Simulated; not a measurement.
**Te2Pb3Se: one candidate of a structure search**

Aim: relax a trial structure of Te2Pb3Se and see where it ends.

Method: DFT PBE, scalar-relativistic, plane waves, PAW.

### Step 1. Starting point

Symmetry: P-3m1, No. 164, trigonal system. The conventional cell has a = 4.477 Å, b = 4.477 Å, c = 10.967 Å, α = 90.00°, β = 90.00°, γ = 120.00°. Te (site symmetry 3m) is surrounded by 6 Pb at 3.17 Å. Around Pb (site symmetry 3m) lie 3 Te at 3.17 Å and 3 Se at 3.17 Å. Pb (site symmetry -3m) is surrounded by 6 Te at 3.17 Å. Se (site symmetry -3m) is surrounded by 6 Pb at 3.17 Å.

Coordinates:

```xyz
6
Lattice="4.4771 0.0000 0.0000 -2.2385 3.8772 0.0000 0.0000 0.0000 10.9665" Properties=species:S:1:pos:R:3 pbc="T T T"
Te    0.0000    2.5848    1.8278
Te    2.2385    1.2924    9.1388
Pb    0.0000    2.5848    7.3110
Pb    2.2385    1.2924    3.6555
Pb    0.0000    0.0000    0.0000
Se    0.0000    0.0000    5.4833
```

The start is an ordering of an alloy on its end members' structure types: elements ordered on the sites of the TePb type, Te/Se on Te (P-3m1, No. 164).

### Step 2. The guess as it stands, on a coarse mesh

Contents of input.yaml:

```yaml
crystal:
  lattice:
    - [4.47706106, 0.0, 0.0]
    - [-2.23853053, 3.87724861, 0.0]
    - [0.0, 0.0, 10.96651514]
  atoms:
    - { symbol: Te, position: [0.33333333, 0.66666667, 0.16666667] }
    - { symbol: Te, position: [0.66666667, 0.33333333, 0.83333333] }
    - { symbol: Pb, position: [0.33333333, 0.66666667, 0.66666667] }
    - { symbol: Pb, position: [0.66666667, 0.33333333, 0.33333333] }
    - { symbol: Pb, position: [0.0, 0.0, 0.0] }
    - { symbol: Se, position: [0.0, 0.0, 0.5] }
basis:
  ecutwfc: 420
kpoints:
  mp_grid: { grid: [6, 6, 2] }
hamiltonian:
  xc: pbe
scf:
  occupations: { method: gaussian, width: 0.1 }
  lower_state_search: "off"
output:
  forces: true
  stress: true
  eigenvalues: true
```

Launch:

```bash
> dft run input.yaml --threads 1 --pin off --max-ram 2560MiB --backend cpu --events-out ev --progress --plain --runs-dir out
```

Log, cut to the lines that bear on the results:

```text
[...]
SCF converged after 7 iterations
Free energy (F): -55150.733307 eV
[...]
E sigma→0 (E₀):  -55150.733306 eV
Entropy (-TS):   -0.000002 eV (-0.000 meV/atom)
Fermi energy:    9.253972 eV
[...]
--- Forces (eV/Å), atoms counted from 1 ---
  atom   1  Te     0.00000000     0.00000000     0.02878421
  atom   2  Te    -0.00000000    -0.00000000    -0.02878421
  atom   3  Pb    -0.00000000    -0.00000000    -0.79586746
  atom   4  Pb     0.00000000     0.00000000     0.79586746
  atom   5  Pb     0.00000000    -0.00000000     0.00000000
  atom   6  Se     0.00000000     0.00000000     0.00000000
[...]
--- Stress (GPa, compression-positive) ---
        2.931516       0.000000      -0.000000
        0.000000       2.931516      -0.000000
       -0.000000      -0.000000       2.936469
  P = ⅓ Tr σ = 2.9332 GPa (29.332 kbar)
--- Band table (eV; the first three rows and the last of 14) ---
[...]
```

Run time: 3.4 s. Hardware: 1 thread of AMD EPYC 9R45 (Zen 5), shared host; peak memory 0.52 GiB.

Read-out: pressure 2.9 GPa, largest force 0.80 eV/Å, gap on this mesh 0.56 eV. A cheap, loose relaxation comes first.

### Step 3. Rough relaxation on the coarse mesh

input.yaml, as its differences from that of step 2:

```diff
@@ -25 +25,6 @@
   eigenvalues: true
+relax:
+  adjacent_minimum: "off"
+  f_tol: 0.04
+  max_steps: 70
+  cell: { stress_tol: 0.4 }
```

Launch:

```bash
> dft run input.yaml --threads 1 --pin off --max-ram 2560MiB --backend cpu --events-out ev --progress --plain --runs-dir out
```

Log:

```text
Warning: RAYON_NUM_THREADS=1 ignored (pool sized by the plan → 1); use --threads N
Engine: dft, x86_64-unknown-linux-gnu
Pseudopotentials: kind: paw
Pseudopotential: Te, paw, valence charge 16, recommended cutoff 420 eV (normal), Te.paw
Pseudopotential: Pb, paw, valence charge 14, recommended cutoff 420 eV (normal), Pb.paw
Pseudopotential: Se, paw, valence charge 16, recommended cutoff 420 eV (normal), Se.paw
Functional definition: PBE
  parameter kappa = 0.804
  parameter beta = 0.06672455060314922
  exchange = pbe_x(kappa = kappa, mu = beta*pi^2/3)
  correlation = pbe_c(beta = beta)
Crystal: 6 atoms, lattice volume = 190.364 Å³
Basis set: ecut = 420 eV, 3715 PW (Γ), exchange–correlation on 60×60×150 points (8 copies of the dense FFT grid, shifted against one another)
Bands: 54, of which v1, the nominal top of the filled ones, is band 45 counted from 1 (44 counted from 0)
Symmetry: 12 space group operations
Space group: P-3m1 (ITA 164), of the structure as read, at distance tolerance 5.8e-5 Å
k-points: 14 of 72
Non-local potential: Te, projectors of the file, l = 0: 2, l = 1: 2, l = 2: 2, l = 3: 2
Non-local potential: Pb, projectors of the file, l = 0: 2, l = 1: 2, l = 2: 2, l = 3: 2
Non-local potential: Se, projectors of the file, l = 0: 2, l = 1: 2, l = 2: 3, l = 3: 1
PAW form: soft (Blöchl's): semilocal exchange-correlation on the pseudo side does not see the compensation charge
PAW one-centre angular grid: Te, 590 points (default); XC on 64 Gauss nodes
PAW one-centre angular grid: Pb, 590 points (default); XC on 64 Gauss nodes
PAW one-centre angular grid: Se, 590 points (default); XC on 64 Gauss nodes
Initial density: superposition of atomic densities (neutral atoms: chi_scale 0, normalization atom), corrected by the library's trained network
Initial wavefunctions: pseudopotential atomic-orbital guess
Functional: x = pbe(κ = 0.804, μ = 0.2195149727645171), c = pbe(β = 0.06672455060314922)
SCF iter   1: F=—  HF=-55150.737171 eV  |F-HF|=—  |Δ(HF+E_count)|=         —  Δρ=6.00e-4  dr2=1.47e-3  ethr=1.77e-3  ⟨swp⟩=9.9  Hψ=3301  notcnv=0
preconditioner: auto → Resta (q_TF=auto, 2.408 Å⁻¹)  ε∞=3.2  [insulator: Δε(μ)=0.555 eV  Ē_g=14.213 eV  σ=0.100 eV  W_gap=1.00  n_scr=50 (ndim 8)  ℏωp=20.8 eV  f_vac=0.016  D(μ)=0.00/eV (n_scr^D=0)  ε∞_Penn≈3.2]
SCF iter   2: F=—  HF=-55150.733147 eV  |F-HF|=—  |Δ(HF+E_count)|=   4.02e-3  Δρ=4.42e-4  dr2=6.98e-4  ethr=1.63e-6  ⟨swp⟩=3.0  Hψ=1699  notcnv=0
SCF iter   3: F=—  HF=-55150.733125 eV  |F-HF|=—  |Δ(HF+E_count)|=   2.19e-5  Δρ=3.00e-4  dr2=1.14e-4  ethr=7.76e-7  ⟨swp⟩=1.9  Hψ=755  notcnv=0
SCF iter   4: F=—  HF=-55150.733207 eV  |F-HF|=—  |Δ(HF+E_count)|=   8.17e-5  Δρ=8.54e-5  dr2=1.47e-5  ethr=1.27e-7  ⟨swp⟩=2.2  Hψ=1273  notcnv=0
SCF iter   5: F=—  HF=-55150.733309 eV  |F-HF|=—  |Δ(HF+E_count)|=   1.02e-4  Δρ=5.94e-5  dr2=7.17e-6  ethr=1.63e-8  ⟨swp⟩=2.0  Hψ=903  notcnv=0
SCF iter   6: F=—  HF=-55150.733307 eV  |F-HF|=—  |Δ(HF+E_count)|=   1.35e-6  Δρ=1.53e-5  dr2=4.40e-7  ethr=7.96e-9  ⟨swp⟩=2.0  Hψ=1133  notcnv=0
SCF iter   7: F=-55150.733307 eV  HF=-55150.733307 eV  |F-HF|=9.06e-9  |Δ(HF+E_count)|=   2.00e-7  Δρ=5.61e-6  dr2=4.74e-8  ethr=1.11e-10  ⟨swp⟩=9.9  Hψ=3722  notcnv=0
SCF 1 converged in 7 iterations: F = -55150.733307 eV  dr2 = 4.74e-8
relax step   1: F+E_penalty+E_count = -55150.73330698 eV  Δ(F+E_penalty+E_count) = +0.000e0 eV  max|allowed force component| = 7.959e-1 eV/Å  Δτ_max = 0.0000 Å  P = +2.933 GPa  Ω = 190.364 Å³  (7 SCF iters, dr2 threshold 1.00e-7 eV, accepted)
Crystal: 6 atoms, lattice volume = 203.361 Å³
Basis set: ecut = 420 eV, 4015 PW (Γ), exchange–correlation on 60×60×150 points (8 copies of the dense FFT grid, shifted against one another)
Initial density: handed on by an earlier stage of this run
Initial wavefunctions: those handed on with the density
iter 1 solved again at ethr=1.43e-4 eV; its pass at ethr=3.10e-3 eV (dr2=1.29e-1 eV) is discarded
SCF iter   1: F=—  HF=-55150.955166 eV  |F-HF|=—  |Δ(HF+E_count)|=         —  Δρ=4.04e-3  dr2=1.31e-1  ethr=1.43e-4  ⟨swp⟩=1.5  Hψ=3795  notcnv=0
preconditioner: auto → Resta (q_TF=auto, 2.382 Å⁻¹)  ε∞=3.1  [insulator: Δε(μ)=0.724 eV  Ē_g=13.999 eV  σ=0.100 eV  W_gap=1.00  n_scr=50 (ndim 8)  ℏωp=20.2 eV  f_vac=0.027  D(μ)=0.00/eV (n_scr^D=0)  ε∞_Penn≈3.1]
SCF iter   2: F=—  HF=-55150.931647 eV  |F-HF|=—  |Δ(HF+E_count)|=   2.35e-2  Δρ=2.37e-3  dr2=2.27e-2  ethr=1.43e-4  ⟨swp⟩=2.1  Hψ=1009  notcnv=0
SCF iter   3: F=—  HF=-55150.931149 eV  |F-HF|=—  |Δ(HF+E_count)|=   4.98e-4  Δρ=1.07e-3  dr2=9.46e-3  ethr=2.52e-5  ⟨swp⟩=2.0  Hψ=894  notcnv=0
SCF iter   4: F=—  HF=-55150.930978 eV  |F-HF|=—  |Δ(HF+E_count)|=   1.71e-4  Δρ=5.82e-4  dr2=1.48e-3  ethr=1.05e-5  ⟨swp⟩=2.3  Hψ=1070  notcnv=0
SCF iter   5: F=—  HF=-55150.931201 eV  |F-HF|=—  |Δ(HF+E_count)|=   2.23e-4  Δρ=1.34e-4  dr2=5.04e-5  ethr=1.64e-6  ⟨swp⟩=2.1  Hψ=1216  notcnv=0
SCF iter   6: F=—  HF=-55150.931317 eV  |F-HF|=—  |Δ(HF+E_count)|=   1.16e-4  Δρ=4.50e-5  dr2=4.73e-6  ethr=5.60e-8  ⟨swp⟩=2.0  Hψ=1358  notcnv=0
SCF iter   7: F=—  HF=-55150.931324 eV  |F-HF|=—  |Δ(HF+E_count)|=   6.85e-6  Δρ=2.01e-5  dr2=1.23e-6  ethr=5.25e-9  ⟨swp⟩=2.0  Hψ=1358  notcnv=0
SCF iter   8: F=-55150.931325 eV  HF=-55150.931325 eV  |F-HF|=1.89e-7  |Δ(HF+E_count)|=   7.59e-7  Δρ=6.04e-6  dr2=1.03e-7  ethr=6.67e-10  ⟨swp⟩=8.6  Hψ=3553  notcnv=0
SCF 2 converged in 8 iterations: F = -55150.931325 eV  dr2 = 1.03e-7
relax step   2: F+E_penalty+E_count = -55150.93132491 eV  Δ(F+E_penalty+E_count) = -1.980e-1 eV  max|allowed force component| = 2.584e-1 eV/Å  Δτ_max = 0.1981 Å  P = -0.390 GPa  Ω = 203.361 Å³  energy of the carried Pulay correction = -1.609e-3 eV  (8 SCF iters, dr2 threshold 6.00e-7 eV, accepted)
Crystal: 6 atoms, lattice volume = 201.724 Å³
iter 1 solved again at ethr=1.74e-5 eV; its pass at ethr=3.10e-3 eV (dr2=1.56e-2 eV) is discarded
SCF iter   1: F=—  HF=-55150.947951 eV  |F-HF|=—  |Δ(HF+E_count)|=         —  Δρ=8.41e-4  dr2=1.50e-2  ethr=1.74e-5  ⟨swp⟩=2.1  Hψ=3534  notcnv=0
preconditioner: auto → Resta (q_TF=auto, 2.385 Å⁻¹)  ε∞=3.1  [insulator: Δε(μ)=0.691 eV  Ē_g=14.036 eV  σ=0.100 eV  W_gap=1.00  n_scr=50 (ndim 8)  ℏωp=20.3 eV  f_vac=0.020  D(μ)=0.00/eV (n_scr^D=0)  ε∞_Penn≈3.1]
SCF iter   2: F=—  HF=-55150.946324 eV  |F-HF|=—  |Δ(HF+E_count)|=   1.63e-3  Δρ=6.72e-4  dr2=3.48e-3  ethr=1.67e-5  ⟨swp⟩=2.0  Hψ=829  notcnv=0
SCF iter   3: F=—  HF=-55150.945955 eV  |F-HF|=—  |Δ(HF+E_count)|=   3.70e-4  Δρ=3.35e-4  dr2=4.12e-4  ethr=3.87e-6  ⟨swp⟩=1.9  Hψ=826  notcnv=0
SCF iter   4: F=—  HF=-55150.946020 eV  |F-HF|=—  |Δ(HF+E_count)|=   6.49e-5  Δρ=1.19e-4  dr2=4.22e-5  ethr=4.57e-7  ⟨swp⟩=2.0  Hψ=1386  notcnv=0
SCF iter   5: F=—  HF=-55150.946007 eV  |F-HF|=—  |Δ(HF+E_count)|=   1.31e-5  Δρ=4.96e-5  dr2=5.47e-6  ethr=4.69e-8  ⟨swp⟩=2.0  Hψ=1386  notcnv=0
SCF iter   6: F=-55150.946009 eV  HF=-55150.946009 eV  |F-HF|=4.65e-7  |Δ(HF+E_count)|=   2.29e-6  Δρ=1.47e-5  dr2=5.20e-7  ethr=6.67e-10  ⟨swp⟩=5.7  Hψ=3899  notcnv=0
SCF 3 converged in 6 iterations: F = -55150.946009 eV  dr2 = 5.20e-7
relax step   3: F+E_penalty+E_count = -55150.94600937 eV  Δ(F+E_penalty+E_count) = -1.468e-2 eV  max|allowed force component| = 2.646e-2 eV/Å  Δτ_max = 0.0416 Å  P = -0.063 GPa  Ω = 201.724 Å³  energy of the carried Pulay correction = -1.416e-3 eV  (6 SCF iters, dr2 threshold 6.00e-7 eV, accepted)
Basis set: ecut = 420 eV, 4015 PW (Γ), exchange–correlation on 64×64×150 points (8 copies of the dense FFT grid, shifted against one another)
Initial wavefunctions: pseudopotential atomic-orbital guess (no wavefunctions were taken with the density)
iter 1 solved again at ethr=1.79e-7 eV; its pass at ethr=3.10e-3 eV (dr2=1.61e-4 eV) is discarded
SCF iter   1: F=—  HF=-55150.940967 eV  |F-HF|=—  |Δ(HF+E_count)|=         —  Δρ=4.06e-4  dr2=1.02e-5  ethr=1.79e-7  ⟨swp⟩=3.6  Hψ=5364  notcnv=0
preconditioner: auto → Resta (q_TF=auto, 2.385 Å⁻¹)  ε∞=3.1  [insulator: Δε(μ)=0.698 eV  Ē_g=14.035 eV  σ=0.100 eV  W_gap=1.00  n_scr=50 (ndim 8)  ℏωp=20.3 eV  f_vac=0.021  D(μ)=0.00/eV (n_scr^D=0)  ε∞_Penn≈3.1]
SCF iter   2: F=—  HF=-55150.945755 eV  |F-HF|=—  |Δ(HF+E_count)|=   4.79e-3  Δρ=2.04e-4  dr2=2.43e-6  ethr=1.13e-8  ⟨swp⟩=2.0  Hψ=964  notcnv=0
SCF iter   3: F=—  HF=-55150.947390 eV  |F-HF|=—  |Δ(HF+E_count)|=   1.63e-3  Δρ=2.75e-5  dr2=6.03e-7  ethr=2.70e-9  ⟨swp⟩=2.6  Hψ=1218  notcnv=0
SCF iter   4: F=—  HF=-55150.947415 eV  |F-HF|=—  |Δ(HF+E_count)|=   2.55e-5  Δρ=7.83e-6  dr2=1.44e-7  ethr=6.70e-10  ⟨swp⟩=2.0  Hψ=852  notcnv=0
SCF iter   5: F=—  HF=-55150.947417 eV  |F-HF|=—  |Δ(HF+E_count)|=   1.69e-6  Δρ=2.42e-6  dr2=9.03e-9  ethr=1.60e-10  ⟨swp⟩=1.8  Hψ=802  notcnv=0
SCF iter   6: F=-55150.947417 eV  HF=-55150.947417 eV  |F-HF|=1.32e-9  |Δ(HF+E_count)|=   1.44e-7  Δρ=6.64e-7  dr2=1.84e-9  ethr=4.27e-12  ⟨swp⟩=6.9  Hψ=3246  notcnv=0
SCF 4 converged in 6 iterations: F = -55150.947417 eV  dr2 = 1.84e-9
relax step   4: F+E_penalty+E_count = -55150.94741716 eV  Δ(F+E_penalty+E_count) = -1.408e-3 eV  max|allowed force component| = 2.664e-2 eV/Å  Δτ_max = 0.0000 Å  P = -0.064 GPa  Ω = 201.724 Å³  stress off target by 8.31e-2 GPa  SCF on the basis re-selected at this cell (its energy is not comparable with the rows above)  (6 SCF iters)
basis re-selected at this cell: Δ(F+E_penalty+E_count) = -1.408e-3 eV, ΔP = -0.001 GPa vs the last step (what re-selecting the basis moved, of the pressure what is left beyond the Pulay correction that the steps carried, after the strain that the cell walked since its last selection, with what the two solves' SCF thresholds leave and, on support functions, any second-order correction that the steps lacked; it is no measure of the basis error at this ecutwfc). The dense FFT grid was sized anew with the basis: this SCF ran on 32×32×75 points, the steps before it on 30×30×75, so part of this shift can come from that change (see relax.cell in the input reference). This SCF's stress stands 8.31e-2 GPa from its target on what of the cell is left free (relax.cell.stress_tol is 4.00e-1 GPa) and its largest allowed force component is 2.66e-2 eV/Å (relax.f_tol is 4.00e-2 eV/Å): within both
SCF converged after 6 iterations
Free energy (F): -55150.947417 eV
Harris-Foulkes:  -55150.947417 eV  (|F-HF|=1.32e-9)
Internal energy: -55150.947417 eV  (E = F + TS)
E sigma→0 (E₀):  -55150.947417 eV
Entropy (-TS):   -0.000000 eV (-0.000 meV/atom)
Fermi energy:    8.369470 eV
--- Per-component energies (eV) ---
  E_band       = -1112.773047
  E_kinetic    = 1338.751263
  E_local      = -8592.307183  (includes V_loc(G=0)·N_el)
  E_nonlocal   = -166.332010
  E_hartree    = 4273.388855
  E_xc         = -1015.043739
  E_vxc        = -703.160484  (∫ρ·V_xc dr)
  E_paw        = -42447.636303  (= ΣΔE_a)
  E_vpaw       = -1536.501477  (= ΣTr[D̂ρ^β])
  E_aug_tail   = -0.000830  (compensation charges beyond the density's cutoff)
  E_ewald      = -8541.767470
  E_smearing   = -0.000000  (= −TS)
  E_closure    = -0.000000  (closes the sum)
  Σ components = -55150.947417   (vs F -55150.947417, Δ=0.00e0)
--- Forces (eV/Å), atoms counted from 1 ---
  atom   1  Te     0.00000000     0.00000000     0.02286465
  atom   2  Te    -0.00000000    -0.00000000    -0.02286465
  atom   3  Pb    -0.00000000     0.00000000     0.02664321
  atom   4  Pb     0.00000000    -0.00000000    -0.02664321
  atom   5  Pb     0.00000000     0.00000000     0.00000000
  atom   6  Se    -0.00000000     0.00000000     0.00000000
  max |Σ_I F_I| component: 9.11e-18 eV/Å
--- Stress (GPa, compression-positive) ---
       -0.083097       0.000000       0.000000
        0.000000      -0.083097      -0.000000
        0.000000       0.000000      -0.026901
  P = ⅓ Tr σ = -0.0644 GPa (-0.644 kbar)
--- Band table (eV; the first three rows and the last of 14) ---
  k-point 0: bands = ["-38.9128", "-38.9128", "-38.8973", "-38.8973", "-38.8909", "-27.9649", "-27.9649", "-27.9647", "-27.9647", "-27.9640", "-27.9639", "-27.9545", "-27.9545", "-27.9544", "-27.9544", "-8.6785", "-8.6785", "-8.6703", "-8.6703", "-8.6690", "-8.6676", "-8.6657", "-8.6657", "-8.6489", "-8.6489", "-8.6480", "-8.6480", "-8.6305", "-8.6264", "-8.6264", "-4.6056", "-3.3129", "-2.8497", "0.1652", "0.5080", "2.1070", "6.4182", "6.4182", "6.7259", "7.0736", "7.0736", "7.2313", "7.2313", "7.5728", "7.5880", "9.4341", "9.6718", "10.0537", "10.0537", "10.1349", "10.1349", "12.2462", "12.2462", "12.2611"]
  k-point 1: bands = ["-38.9128", "-38.9128", "-38.8973", "-38.8973", "-38.8909", "-27.9649", "-27.9649", "-27.9647", "-27.9647", "-27.9640", "-27.9639", "-27.9545", "-27.9545", "-27.9544", "-27.9544", "-8.6791", "-8.6791", "-8.6697", "-8.6697", "-8.6690", "-8.6675", "-8.6648", "-8.6648", "-8.6497", "-8.6497", "-8.6483", "-8.6483", "-8.6305", "-8.6261", "-8.6261", "-4.5932", "-3.4494", "-2.6519", "-0.3356", "1.2774", "1.7428", "6.4182", "6.4182", "6.9482", "7.0235", "7.0235", "7.1081", "7.3052", "7.3052", "8.0230", "8.7580", "9.5432", "9.5432", "10.9704", "11.1210", "11.2375", "11.2375", "11.4511", "11.4511"]
  k-point 2: bands = ["-38.9128", "-38.9128", "-38.8973", "-38.8973", "-38.8909", "-27.9649", "-27.9649", "-27.9648", "-27.9647", "-27.9639", "-27.9638", "-27.9545", "-27.9544", "-27.9543", "-27.9543", "-8.6902", "-8.6770", "-8.6754", "-8.6691", "-8.6691", "-8.6653", "-8.6627", "-8.6605", "-8.6527", "-8.6511", "-8.6483", "-8.6439", "-8.6291", "-8.6268", "-8.6254", "-4.4650", "-3.1377", "-2.6861", "0.1792", "0.5195", "1.6049", "5.5295", "6.0755", "6.2349", "6.6707", "6.6993", "6.7046", "7.2445", "7.2731", "7.7613", "9.2694", "9.8066", "10.3968", "10.6700", "11.2849", "11.3155", "11.6798", "11.8009", "12.1575"]
  k-point 13: bands = ["-38.9128", "-38.9128", "-38.8973", "-38.8973", "-38.8909", "-27.9651", "-27.9649", "-27.9649", "-27.9648", "-27.9636", "-27.9636", "-27.9541", "-27.9541", "-27.9541", "-27.9541", "-8.7173", "-8.6897", "-8.6897", "-8.6653", "-8.6631", "-8.6631", "-8.6588", "-8.6527", "-8.6527", "-8.6495", "-8.6456", "-8.6456", "-8.6250", "-8.6250", "-8.6168", "-3.8560", "-2.0535", "-2.0535", "0.0417", "0.0417", "0.0572", "4.8369", "4.8369", "4.9595", "5.0060", "5.0706", "5.0706", "7.5633", "7.5774", "7.5774", "9.4441", "9.7555", "9.7555", "12.1203", "12.1203", "12.6228", "12.6738", "12.8926", "12.8926"]
--- Relaxed structure (3 steps of the walk, 3 accepted, 1 SCFs on fresh bases) ---
  F+E_penalty+E_count = -55150.94741716 eV   max|allowed force component| = 2.664e-2 eV/Å   (the final SCF, on the basis selected at the relaxed cell)
  cell:  # Å, volume = 201.7244 Å³
    - [4.565826469803847, 6.395293026983521e-33, 2.2212053574996017e-17]
    - [-2.2829132349019234, 3.9541217121215544, -1.1106026787498007e-17]
    - [5.440819739266447e-17, -1.0280290564768224e-32, 11.173494326879261]
  atoms:
    - { symbol: Te, position: [0.33333333333333326, 0.6666666666666665, 0.17307034981502267] }
    - { symbol: Te, position: [0.6666666666666666, 0.33333333333333326, 0.8269296501849771] }
    - { symbol: Pb, position: [0.33333333333333326, 0.6666666666666665, 0.652402628727893] }
    - { symbol: Pb, position: [0.6666666666666666, 0.33333333333333326, 0.34759737127210694] }
    - { symbol: Pb, position: [2.3171626218883837e-34, 5.1742284970996834e-36, 4.218230869347511e-19] }
    - { symbol: Se, position: [-7.703719777548943e-34, 7.243919895939683e-36, 0.49999999999999994] }
```

It took 16 s on 1 thread of AMD EPYC 9R45 (Zen 5), shared host; peak memory 0.56 GiB.

Step by step:

| step | energy from step 1 (eV/cell) | largest force component (eV/Å) | pressure (GPa) | volume (Å³) |
| --- | --- | --- | --- | --- |
| 1 | 0.0000 | 0.7959 | 2.93 | 190.36 |
| 2 | -0.1980 | 0.2584 | -0.39 | 203.36 |
| 3 | -0.2127 | 0.0265 | -0.06 | 201.72 |
| 4 | -0.2141 | 0.0266 | -0.06 | 201.72 |

Step 1 is the start. Step 4 repeats the geometry before it on a plane-wave basis chosen anew for that cell, so its energy need not be comparable with the rows above.

|  | before | after | change |
| --- | --- | --- | --- |
| a (Å) | 4.477 | 4.566 | +2.0 % |
| b (Å) | 4.477 | 4.566 | +2.0 % |
| c (Å) | 10.967 | 11.173 | +1.9 % |
| volume (Å³/atom) | 31.73 | 33.62 | +6.0 % |
| shortest distance (Å) | 3.166 | 3.138 | -0.9 % |
| space group (0.01 Å) | P-3m1 | P-3m1 | same |

The run keeps the 12 symmetry operations of the start, so it could not have lowered the symmetry.

(Part 1 of 2 ends here.)
